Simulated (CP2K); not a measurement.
# GeH3 (SMILES [GeH3]): UPBE/TZV2P-MOLOPT-PBE-GTH (core potential)

Aim: the vertical doublet–quartet gap of GeH3 at UPBE/TZV2P-MOLOPT-PBE-GTH (core potential), from 2 runs. 

Program for the calculation: CP2K 2026.2.

**1. The system as given**

The species is GeH3 (4 atoms), meant as a doublet with charge 0. SMILES: `[GeH3]`. Geometry: relaxed at PBE0-D4/def2-TZVP.

Bond lengths: Ge1–H2 1.539 Å, Ge1–H3 1.539 Å, Ge1–H4 1.539 Å. Angles: H2–Ge1–H3 111.1°, H2–Ge1–H4 111.1°, H3–Ge1–H4 111.1°.

**2. A single-point energy at UPBE/TZV2P-MOLOPT-PBE-GTH (core potential)**

job.inp reads:

```
&GLOBAL
  PROJECT_NAME job
  RUN_TYPE ENERGY
  PRINT_LEVEL MEDIUM
&END GLOBAL

&FORCE_EVAL
  METHOD QUICKSTEP
  &DFT
    BASIS_SET_FILE_NAME BASIS_MOLOPT_UZH
    POTENTIAL_FILE_NAME POTENTIAL_UZH
    MULTIPLICITY 2
    LSD T
    &QS
      METHOD GPW
      EPS_DEFAULT 1.0E-10
    &END QS
    # real-space grids
    &MGRID
      CUTOFF 400
      REL_CUTOFF 50
      NGRIDS 4
    &END MGRID
    &POISSON
      PERIODIC NONE
      POISSON_SOLVER MULTIPOLE
    &END POISSON
    &SCF
      SCF_GUESS ATOMIC
      EPS_SCF 1.0E-06
      MAX_SCF 40
      &OT
        MINIMIZER CG
        PRECONDITIONER FULL_ALL
      &END OT
      &OUTER_SCF
        EPS_SCF 1.0E-06
        MAX_SCF 8
      &END OUTER_SCF
    &END SCF
    # functional
    &XC
      &XC_FUNCTIONAL PBE
      &END XC_FUNCTIONAL
    &END XC
    &PRINT
      &MOMENTS
        PERIODIC F
        REFERENCE COM
        MAX_MOMENT 1
      &END MOMENTS
      &MO_CUBES
        NLUMO 5
        NHOMO -1
        WRITE_CUBE F
      &END MO_CUBES
      &HIRSHFELD OFF
      &END HIRSHFELD
    &END PRINT
  &END DFT
  # atoms, cell and kinds
  &SUBSYS
    &CELL
      ABC 8.9 9.4 8.8
      PERIODIC NONE
    &END CELL
    &COORD
      Ge     0.214600    -0.125900    -0.249400
      H      1.055000     0.109600     1.018300
      H     -0.882800    -1.175900    -0.000100
      H     -0.386800     1.192200    -0.768800
    &END COORD
    &TOPOLOGY
      &CENTER_COORDINATES
      &END CENTER_COORDINATES
    &END TOPOLOGY
    &KIND Ge
      BASIS_SET TZV2P-MOLOPT-PBE-GTH-q4
      POTENTIAL GTH-PBE-q4
    &END KIND
    &KIND H
      BASIS_SET TZV2P-MOLOPT-PBE-GTH-q1
      POTENTIAL GTH-PBE-q1
    &END KIND
  &END SUBSYS
&END FORCE_EVAL
```

Command:

```console
$ OMP_NUM_THREADS=1 cp2k.psmp -i job.inp -o job.out
```

The log of the run:

```text
CP2K| version string:                                       CP2K version 2026.2
[...]
 GLOBAL| Method name                                                        CP2K
[...]
 GLOBAL| Run type                                                         ENERGY
[...]
 DFT| Spin unrestricted (spin-polarized) Kohn-Sham calculation               UKS
 DFT| Multiplicity                                                             2
[...]
 DFT| Charge                                                                   0
[...]
 FUNCTIONAL| PBE:
 QS| Method:                                                                 GPW
[...]
 QS| Density cutoff [a.u.]:                                                200.0
[...]
 QS| Relative density cutoff [a.u.]:                                        25.0
[...]
                             - Atoms:                                          4
[...]
                             - Spherical basis functions:                     71
[...]
 Number of electrons:                                                          4
[...]
     1 OT CG       0.15E+00    1.1     0.08262782        -4.9925520821 -4.99E+00
[...]
    18 OT CG       0.26E+00    1.1     0.00000079        -5.6087124469 -2.21E-10
  *** SCF run converged in    18 steps ***
[...]
  Overlap energy of the core charge distribution:               0.00000186759066
  Self energy of the core charge distribution:                -12.57041856013782
  Core Hamiltonian energy:                                      3.34380001791956
  Hartree energy:                                               5.76476349332931
  Exchange-correlation energy:                                 -2.14685926563998
  Total energy:                                                -5.60871244693828
[...]
                     Mulliken Population Analysis
 #  Atom  Element  Kind  Atomic population (alpha,beta) Net charge  Spin moment
       1     Ge       1         2.294045     1.422470     0.283485     0.871575
       2     H        2         0.568502     0.525710    -0.094212     0.042791
       3     H        2         0.568659     0.525840    -0.094499     0.042819
       4     H        2         0.568794     0.525980    -0.094774     0.042815
 # Total charge and spin        4.000000     3.000000     0.000000     1.000000
[...]
  Dipole moment [Debye]
    X=  0.9732859E-02 Y= -0.6209939E-02 Z= -0.3060823E-02  Total=      0.0119441
[...]
 WARNING : did not converge in ot_eigensolver
 number of iterations          299  exceeded maximum
 current gradient / target gradient   3.6441970381663782E-005  /    1.0000000000000001E-005
[...]
 HOMO - LUMO gap [eV] :    4.892098
 ENERGY| Total FORCE_EVAL ( QS ) energy [hartree]             -5.608712446938278
[...]
```

Wall time 35 s (1 thread of Arm Neoverse V2, shared host); peak memory 0.77 GiB.

**3. The quartet**

molecule.xyz reads:

```xyz
4

Ge     0.214600    -0.125900    -0.249400
H      1.055000     0.109600     1.018300
H     -0.882800    -1.175900    -0.000100
H     -0.386800     1.192200    -0.768800
```

mol.inp reads:

```
&FORCE_EVAL
  METHOD QS
  &DFT
    BASIS_SET_FILE_NAME BASIS_MOLOPT_UZH
    POTENTIAL_FILE_NAME POTENTIAL_UZH
    CHARGE 0
    MULTIPLICITY 4
    UKS T
    &QS
      METHOD GPW
      EPS_DEFAULT 1.0E-10
    &END QS
    &MGRID
      CUTOFF 400
      REL_CUTOFF 50
      NGRIDS 4
    &END MGRID
    # isolated system
    &POISSON
      PERIODIC NONE
      POISSON_SOLVER MULTIPOLE
    &END POISSON
    # self-consistent field
    &SCF
      SCF_GUESS ATOMIC
      EPS_SCF 1.0E-06
      MAX_SCF 30
      &OT ON
        MINIMIZER DIIS
        PRECONDITIONER FULL_ALL
      &END OT
      &OUTER_SCF
        EPS_SCF 1.0E-06
        MAX_SCF 10
      &END OUTER_SCF
    &END SCF
    &XC
      &XC_FUNCTIONAL PBE
      &END XC_FUNCTIONAL
    &END XC
    &PRINT
      &MOMENTS
        PERIODIC F
        REFERENCE COM
        MAX_MOMENT 1
      &END MOMENTS
      &MO_CUBES
        NLUMO 5
        NHOMO -1
        WRITE_CUBE F
      &END MO_CUBES
      &HIRSHFELD OFF
      &END HIRSHFELD
    &END PRINT
  &END DFT
  &SUBSYS
    &CELL
      ABC [angstrom] 8.9 9.4 8.8
      PERIODIC NONE
    &END CELL
    &TOPOLOGY
      COORD_FILE_NAME molecule.xyz
      COORD_FILE_FORMAT XYZ
      &CENTER_COORDINATES
      &END CENTER_COORDINATES
    &END TOPOLOGY
    &KIND Ge
      BASIS_SET TZV2P-MOLOPT-PBE-GTH-q4
      POTENTIAL GTH-PBE-q4
    &END KIND
    &KIND H
      BASIS_SET TZV2P-MOLOPT-PBE-GTH-q1
      POTENTIAL GTH-PBE-q1
    &END KIND
  &END SUBSYS
&END FORCE_EVAL

&GLOBAL
  PROJECT_NAME mol
  RUN_TYPE ENERGY
  PRINT_LEVEL MEDIUM
&END GLOBAL
```

Command:

```console
$ OMP_NUM_THREADS=1 cp2k.psmp -i mol.inp -o mol.out
```

The log of the run:

```text
CP2K| version string:                                       CP2K version 2026.2
[...]
 GLOBAL| Method name                                                        CP2K
[...]
 GLOBAL| Run type                                                         ENERGY
[...]
 DFT| Spin unrestricted (spin-polarized) Kohn-Sham calculation               UKS
 DFT| Multiplicity                                                             4
[...]
 DFT| Charge                                                                   0
[...]
 FUNCTIONAL| PBE:
 QS| Method:                                                                 GPW
[...]
 QS| Density cutoff [a.u.]:                                                200.0
[...]
 QS| Relative density cutoff [a.u.]:                                        25.0
[...]
                             - Atoms:                                          4
[...]
                             - Spherical basis functions:                     71
[...]
 Number of electrons:                                                          5
[...]
     1 OT DIIS     0.15E+00    1.1     0.05876152        -4.9956102424 -5.00E+00
[...]
    16 OT DIIS     0.15E+00    1.2     0.00000087        -5.3215465634 -5.77E-10
  *** SCF run converged in    16 steps ***
[...]
  Overlap energy of the core charge distribution:               0.00000186759066
  Self energy of the core charge distribution:                -12.57041856013782
  Core Hamiltonian energy:                                      3.54922707612559
  Hartree energy:                                               5.83132979105379
  Exchange-correlation energy:                                 -2.13168673799558
  Total energy:                                                -5.32154656336337
[...]
                     Mulliken Population Analysis
 #  Atom  Element  Kind  Atomic population (alpha,beta) Net charge  Spin moment
       1     Ge       1         2.732224     1.070404     0.197372     1.661821
       2     H        2         0.931228     0.097614    -0.028841     0.833614
       3     H        2         0.668214     0.415781    -0.083995     0.252433
       4     H        2         0.668334     0.416202    -0.084536     0.252132
 # Total charge and spin        5.000000     2.000000     0.000000     3.000000
[...]
  Dipole moment [Debye]
    X=  0.7244160E+00 Y=  0.4969787E-02 Z=  0.4891610E+00  Total=      0.8741176
[...]
 WARNING : did not converge in ot_eigensolver
 number of iterations          299  exceeded maximum
 current gradient / target gradient   6.2123946133237540E-005  /    1.0000000000000001E-005
[...]
 HOMO - LUMO gap [eV] :    0.660282
 ENERGY| Total FORCE_EVAL ( QS ) energy [hartree]             -5.321546563363366
[...]
```

Wall time 57 s (1 thread of Arm Neoverse V2, shared host); peak memory 0.77 GiB.

**4. Results**

At UPBE/TZV2P-MOLOPT-PBE-GTH (core potential):

```
                                        quantity        value
                           doublet: total energy  -5.60871 Eh
                          doublet: dipole moment       0.01 D
     doublet: HOMO energy (highest over α and β)     -5.23 eV
      doublet: LUMO energy (lowest over α and β)     -3.41 eV
                                   doublet: ⟨S²⟩        0.752
                           quartet: total energy  -5.32155 Eh
                          quartet: dipole moment       0.87 D
     quartet: HOMO energy (highest over α and β)     -1.08 eV
                                   quartet: ⟨S²⟩        3.753
vertical energy of the quartet above the doublet     7.814 eV
```

In words: At this shape the quartet lies 7.81 eV (754 kJ/mol) above the doublet.
